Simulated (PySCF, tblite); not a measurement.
# C6H6NSe−: geometry, infrared bands and NMR shifts

Wanted: the infrared bands and NMR shifts of C6H6NSe− (`Nc1cccc([Se-])c1`), by calculation.

Computed with tblite 0.8.0 and PySCF 2.14.0, with density-fitted response routines of our own, on a single molecule in the gas phase. Atoms count from 0, in the outputs and in this text.

### 1 The starting structure

14 atoms, charge -1, multiplicity 1; geometry from: force field or distance geometry start.

Bonds of the start (Å): N0–C1 1.43, C1–C2 1.39, C2–C3 1.39, C3–C4 1.37, C4–C5 1.39, C5–Se6 2.03, C5–C7 1.39, C7–C1 1.38, N0–H8 1.06, N0–H9 1.04, C2–H10 1.08, C3–H11 1.10, C4–H12 1.09, C7–H13 1.06.

### 2 Relaxing the molecule with GFN2-xTB

Job settings and geometry (Å):

```
{"job": {"kind": "relax", "xc": "GFN2-xTB", "basis": "xTB"}, "charge": -1, "multiplicity": 1}
N      2.334900     0.290800    -0.144800
C      0.917100     0.093600    -0.070600
C      0.419100    -1.201200    -0.077300
C     -0.960800    -1.393700    -0.008200
C     -1.839300    -0.343900     0.108800
C     -1.303400     0.942000     0.116600
Se    -2.567300     2.517900     0.263200
C      0.066600     1.171200     0.044100
H      2.781100     0.827600    -0.938100
H      2.900700    -0.116700     0.630600
H      1.114800    -2.023100    -0.162500
H     -1.380100    -2.411200    -0.012400
H     -2.907800    -0.523000     0.173300
H      0.423600     2.169100     0.055200
```

Command:

```console
$ OMP_NUM_THREADS=1 python probes_run.py task.json out
```

One launch serves the whole session: the jobs run in the order shown.

Log:

```text
step      E/eV     max force
  0    -604.36900    2.221
  1    -604.55890    1.310
  2    -604.63388    0.906
  3    -604.66004    0.601
  4    -604.68036    0.335
  5    -604.68540    0.353
  6    -604.69684    0.368
  7    -604.70951    0.422
  8    -604.74048    0.864
  9    -604.77059    1.324
 10    -604.82856    0.701
 11    -604.88453    0.593
 12    -604.92315    0.675
 13    -604.95768    0.785
 14    -604.78375    3.440
 15    -604.99384    0.326
 16    -605.00161    0.283
 17    -605.01284    0.321
 18    -605.01983    0.295
 19    -605.03210    0.281
 20    -605.03689    0.142
 21    -605.03969    0.136
 22    -605.04223    0.152
 23    -605.04636    0.222
 24    -605.05077    0.219
 25    -605.05445    0.131
 26    -605.05709    0.122
 27    -605.05942    0.125
 28    -605.06201    0.147
 29    -605.06385    0.163
 30    -605.06596    0.170
 31    -605.06790    0.130
 32    -605.07265    0.127
 33    -605.07400    0.136
 34    -605.07630    0.124
 35    -605.07761    0.089
 36    -605.07901    0.077
 37    -605.07971    0.090
 38    -605.08016    0.055
 39    -605.08058    0.061
 40    -605.08098    0.040
 41    -605.08113    0.029
 42    -605.08122    0.019
 43    -605.08127    0.019
 44    -605.08133    0.017
 45    -605.08136    0.014
 46    -605.08139    0.014
 47    -605.08142    0.015
 48    -605.08146    0.018
 49    -605.08151    0.021
 50    -605.08154    0.016
 51    -605.08158    0.015
 52    -605.08161    0.015
 53    -605.08165    0.017
 54    -605.08168    0.015
 55    -605.08170    0.009
```

Hardware: 1 thread of Arm Neoverse V1, shared host.

Along the way: (not every step is listed)

```tsv
step	energy from step 0 (eV)	largest force (eV/Å)
0	0.0000	2.2213
1	-0.1899	1.3095
2	-0.2649	0.9055
3	-0.2910	0.6005
4	-0.3114	0.3349
5	-0.3164	0.3529
6	-0.3278	0.3681
7	-0.3405	0.4220
8	-0.3715	0.8639
12	-0.5541	0.6752
16	-0.6326	0.2827
20	-0.6679	0.1423
24	-0.6818	0.2190
28	-0.6930	0.1466
32	-0.7036	0.1266
36	-0.7100	0.0772
40	-0.7120	0.0395
44	-0.7123	0.0172
48	-0.7125	0.0184
50	-0.7125	0.0161
51	-0.7126	0.0148
52	-0.7126	0.0147
53	-0.7126	0.0168
54	-0.7127	0.0153
55	-0.7127	0.0095
```

Distances of close pairs at the start and the end, largest changes first:

```tsv
bond	before (Å)	after (Å)	change (Å)
C5–Se6	2.025	1.883	-0.143
N0–H8	1.057	1.011	-0.046
N0–H9	1.043	1.011	-0.032
N0–C1	1.433	1.407	-0.026
C7–H13	1.060	1.081	+0.022
C3–H11	1.101	1.084	-0.016
C2–C3	1.395	1.386	-0.009
C1–C7	1.378	1.386	+0.009
```

The final coordinates are the input of the step that follows.

### 3 Harmonic vibrations with GFN2-xTB

Job settings and geometry (Å):

```
{"job": {"kind": "ir", "xc": "GFN2-xTB", "basis": "xTB"}, "charge": -1, "multiplicity": 1}
N      2.305762     0.291038    -0.319408
C      0.927321     0.080814    -0.132177
C      0.420308    -1.213072    -0.057484
C     -0.946753    -1.403494     0.064464
C     -1.808657    -0.329123     0.120745
C     -1.308606     0.968171     0.049359
Se    -2.467428     2.448565     0.150385
C      0.059653     1.160637    -0.078678
H      2.603158     1.212581    -0.029531
H      2.882097    -0.435487     0.083370
H      1.096928    -2.059216    -0.091856
H     -1.339533    -2.412506     0.123263
H     -2.873142    -0.477896     0.226725
H      0.448212     2.168515    -0.131344
```

Log:

```text
mode    cm-1     km/mol
  1     148.6      3.45
  2     191.2      1.21
  3     210.4      3.63
  4     283.6     25.19
  5     300.9      2.51
  6     391.4      0.13
  7     401.9      1.96
  8     501.6      9.65
  9     523.5     20.08
 10     633.8     19.20
 11     641.7      7.47
 12     728.7    286.62
 13     772.2    144.55
 14     842.8      2.15
 15     860.2      3.41
 16     871.1     52.83
 17     909.6      0.01
 18     983.6      2.58
 19    1055.9     20.68
 20    1096.0     66.89
 21    1129.8      0.13
 22    1187.2      1.07
 23    1255.1     43.14
 24    1284.0     29.58
 25    1342.4      2.11
 26    1433.6     12.52
 27    1463.5     80.13
 28    1521.1     28.52
 29    1575.9     57.91
 30    1588.8    367.69
 31    3014.0     48.41
 32    3030.6    217.04
 33    3066.6     32.26
 34    3083.0     34.93
 35    3407.9     21.18
 36    3457.8      5.12
```

Hardware: 1 thread of Arm Neoverse V1, shared host.

The strongest bands and the atoms that carry them (share of the mass-weighted mode):

```tsv
cm⁻¹	km/mol	atoms
729	286.6	H8 26 %, H9 23 %, N0 18 %, H10 10 %
772	144.6	H10 24 %, H12 17 %, H11 12 %
871	52.8	C5 29 %, N0 15 %, C3 14 %, C4 11 %
1096	66.9	H13 33 %, C5 21 %, C4 15 %, H11 11 %
1464	80.1	C3 19 %, C1 17 %, C5 11 %, C7 10 %
1576	57.9	C1 27 %, C2 25 %, C4 21 %, C5 11 %
1589	367.7	C3 27 %, C7 24 %, C1 16 %, C2 13 %
3031	217.0	H10 56 %, H11 35 %
```

### 4 NMR shieldings: PBE0/pcSseg-1

The job, as its differences from that of step 3:

```diff
@@ -1,2 +1,2 @@
-{"job": {"kind": "ir", "xc": "GFN2-xTB", "basis": "xTB"}, "charge": -1, "multiplicity": 1}
+{"job": {"kind": "nmr", "xc": "PBE0", "basis": "pcSseg-1"}, "charge": -1, "multiplicity": 1}
 N      2.305762     0.291038    -0.319408
```

Level: GIAO PBE0/pcSseg-1 NMR shielding, non-relativistic, gas phase.

Log:

```text
coarse grid: 58368 points
cycle   1  E = -2687.5967062982  dE =  3.701e-01  |g| = 7.633e-01  |ddm| = 4.041e+00
cycle   2  E = -2687.6177206168  dE = -2.101e-02  |g| = 5.190e-01  |ddm| = 2.251e+00
cycle   3  E = -2687.6715876726  dE = -5.387e-02  |g| = 2.647e-01  |ddm| = 1.278e+00
cycle   4  E = -2687.6885550583  dE = -1.697e-02  |g| = 7.776e-02  |ddm| = 3.477e-01
cycle   5  E = -2687.6900734854  dE = -1.518e-03  |g| = 1.921e-02  |ddm| = 9.146e-02
cycle   6  E = -2687.6901338979  dE = -6.041e-05  |g| = 3.795e-03  |ddm| = 1.965e-02
cycle   7  E = -2687.6901373633  dE = -3.465e-06  |g| = 1.768e-03  |ddm| = 8.357e-03
final grid: 123552 points
cycle   8  E = -2687.6901714361  dE =  1.301e-06  |g| = 2.826e-03  |ddm| = 5.475e-03
cycle   9  E = -2687.6901670865  dE =  4.350e-06  |g| = 4.829e-03  |ddm| = 8.940e-03
cycle  10  E = -2687.6901734885  dE = -6.402e-06  |g| = 3.409e-04  |ddm| = 5.726e-03
cycle  11  E = -2687.6901735063  dE = -1.776e-08  |g| = 4.533e-05  |ddm| = 3.707e-04
cycle  12  E = -2687.6901735068  dE = -5.653e-10  |g| = 8.540e-06  |ddm| = 6.153e-05
converged SCF energy = -2687.6901735068

GIAO shielding tensors (ppm)
atom      isotropic    diamagn.    paramagn.     s11        s22        s33       span
  0 N      197.301     316.667    -119.366    151.089    175.941    264.874    113.785
  1 C       40.322     256.140    -215.817    -54.307     26.986    148.288    202.594
  2 C       86.701     252.214    -165.513      6.715     93.117    160.269    153.553
  3 C       59.867     253.838    -193.970    -48.673     62.466    165.809    214.482
  4 C       55.684     248.318    -192.634    -42.205     69.137    140.121    182.326
  5 C        3.391     252.506    -249.115    -95.401    -59.813    165.387    260.788
  6 Se    1473.771    3001.977   -1528.205   1094.042   1146.543   2180.729   1086.687
  7 C       63.102     248.507    -185.404    -22.085     86.161    125.231    147.315
  8 H       29.400      32.338      -2.937     22.488     28.997     36.715     14.226
  9 H       29.671      32.077      -2.406     22.737     28.902     37.374     14.637
 10 H       26.473      32.830      -6.357     23.606     26.661     29.151      5.545
 11 H       25.615      31.201      -5.586     22.787     26.166     27.892      5.105
 12 H       24.507      31.301      -6.794     20.375     23.293     29.853      9.478
 13 H       24.362      32.029      -7.667     19.606     22.191     31.289     11.683
```

Wall time 37 s (1 thread of Arm Neoverse V1, shared host); peak memory 0.92 GiB.

The references, computed at this level on geometries of the same kind, shield at (ppm): ¹H TMS 31.72, ¹³C TMS 186.9, ¹⁵N NH3 267.7, ⁷⁷Se Me2Se 1758. Their shielding less the atom's gives the shift. The references are single molecules in the gas phase, so shifts against H2O, NH3, PH3, H3PO4 or CFCl3 are not on the usual liquid scales and can be off by tens of ppm. Atoms listed in one row are averaged.

```tsv
atoms	environment	σ (ppm)	δ (ppm)
C5	substituted aromatic carbon	3.4	183.5
C1	aromatic carbon bearing nitrogen	40.3	146.6
C4	aromatic CH	55.7	131.2
C3	aromatic CH	59.9	127.1
C7	aromatic CH	63.1	123.8
C2	aromatic CH	86.7	100.2
H13	hydrogen on an aromatic CH	24.36	7.35
H12	hydrogen on an aromatic CH	24.51	7.21
H11	hydrogen on an aromatic CH	25.61	6.10
H10	hydrogen on an aromatic CH	26.47	5.24
H8, H9	hydrogen on an aniline-type nitrogen	29.54	2.18
N0	aniline-type nitrogen	197.3	70.4
Se6	selenium bonded to C	1474	285
```

Charges from the same density, by scheme (e):

```tsv
atoms	Mulliken	IAO	Hirshfeld	ESP fit
N0	-0.45	-0.53	-0.23	-0.80
C1	0.03	0.11	0.02	0.13
C2	-0.12	-0.27	-0.13	-0.25
C3	-0.09	-0.16	-0.08	-0.39
C4	0.00	-0.20	-0.11	0.22
C5	-0.26	-0.09	-0.05	-0.35
Se6	-0.59	-0.61	-0.58	-0.67
C7	0.04	-0.23	-0.11	0.15
```

Mayer bond orders: N0–C1 1.06, C1–C2 1.34, C2–C3 1.41, C3–C4 1.46, C4–C5 1.33, C5–Se6 1.10, C5–C7 1.35, C7–C1 1.36.

Ring of atoms C1, C2, C3, C4, C5, C7: NICS(0) -5.5, NICS(1) -7.8, NICS(1)zz -17.4 ppm (means of both faces).

Orbitals, density, ELF and potential are computed afterwards from the orbital file.

Frontier orbitals at PBE0/pcSseg-1, with the share of their density that lies nearest to each atom:

```tsv
orbital	energy (eV)	lies on
HOMO	-0.03	Se6 74 %; C2, C4, C7 about 6 % each
LUMO	4.26	C3 23 %; C7 16 %; C2, C5 about 11 % each
```

ELF in a plane through or near 14 of the atoms.

Ten even steps from '0' (0.00) to '9' (1.00):
```
0000000000000000000000000000
0000000000000000245421000000
0000000000000003677753100000
0000000000011003788866421000
0000000000699811584432764200
0000001100799950151662886400
0000059960299962365225887500
0000179993045328538546775200
0000048985278338345300111000
0000026437543723588555200000
0000389976535511338699970000
0000499940375275596699980000
0000167400552382645257730000
0000000018999565587100000000
0000000049999307999800000000
0000000028997007999800000000
0000000000210002687300000000
0000000000000000000000000000
0000000000000000000000000000
0000000000000000000000000000
```
The map spans 11.0 Å across and 10.1 Å up, centred on the molecule. Atoms in the plane (x, y in Å): N0 (-2.3, 0.3), C1 (-0.9, 0.1), C2 (-0.4, -1.2), C3 (1.0, -1.4), C4 (1.8, -0.3), C5 (1.3, 1.0), Se6 (2.4, 2.5), C7 (-0.1, 1.2), H8 (-2.6, 1.2), H9 (-2.9, -0.5), H10 (-1.1, -2.1), H11 (1.4, -2.4), H12 (2.9, -0.5), H13 (-0.5, 2.2).

On the surface of density 0.002 e/bohr³ the electrostatic potential runs from -5.77 V near Se6 to -1.27 V near H9.

### 5 Results

| quantity | value |
| --- | --- |
| strongest single infrared mode (GFN2-xTB) | 1589 cm⁻¹, 368 km/mol |
| zero-point energy (GFN2-xTB) | 64.6 kcal/mol |
| ¹³C shifts against TMS (PBE0/pcSseg-1) | 183.5, 146.6, 131.2, 127.1, 123.8, 100.2 ppm |
| ¹H shifts against TMS (PBE0/pcSseg-1, means over atoms taken as alike) | 7.35, 7.21, 6.10, 5.24, 2.18 ppm |
| ¹⁵N shifts against NH3 (PBE0/pcSseg-1) | 70.4 ppm |
| ⁷⁷Se shifts against Me2Se (PBE0/pcSseg-1) | 285 ppm |

What this shows: The optimisation took 55 steps and gained 0.713 eV; among the close pairs (by a distance rule), C5–Se6 changed most, from 2.025 to 1.883 Å. All 36 modes are real, so the xTB geometry is a minimum. The strongest single mode, at 1589 cm⁻¹, is carried by C3, C7, C1, C2. GFN2-xTB is a fitted tight-binding method: band positions and strengths are rough. Its intensities can rank the bands wrongly. At PBE0/pcSseg-1: The largest span, 1087 ppm, is at Se6, where the paramagnetic term is -1528 ppm. NICS(1)zz of -17 ppm above the planar ring from C1 marks a diatropic (aromatic) ring current. Spin-orbit coupling is left out, which matters for shieldings and couplings at and beside the heavy atoms.
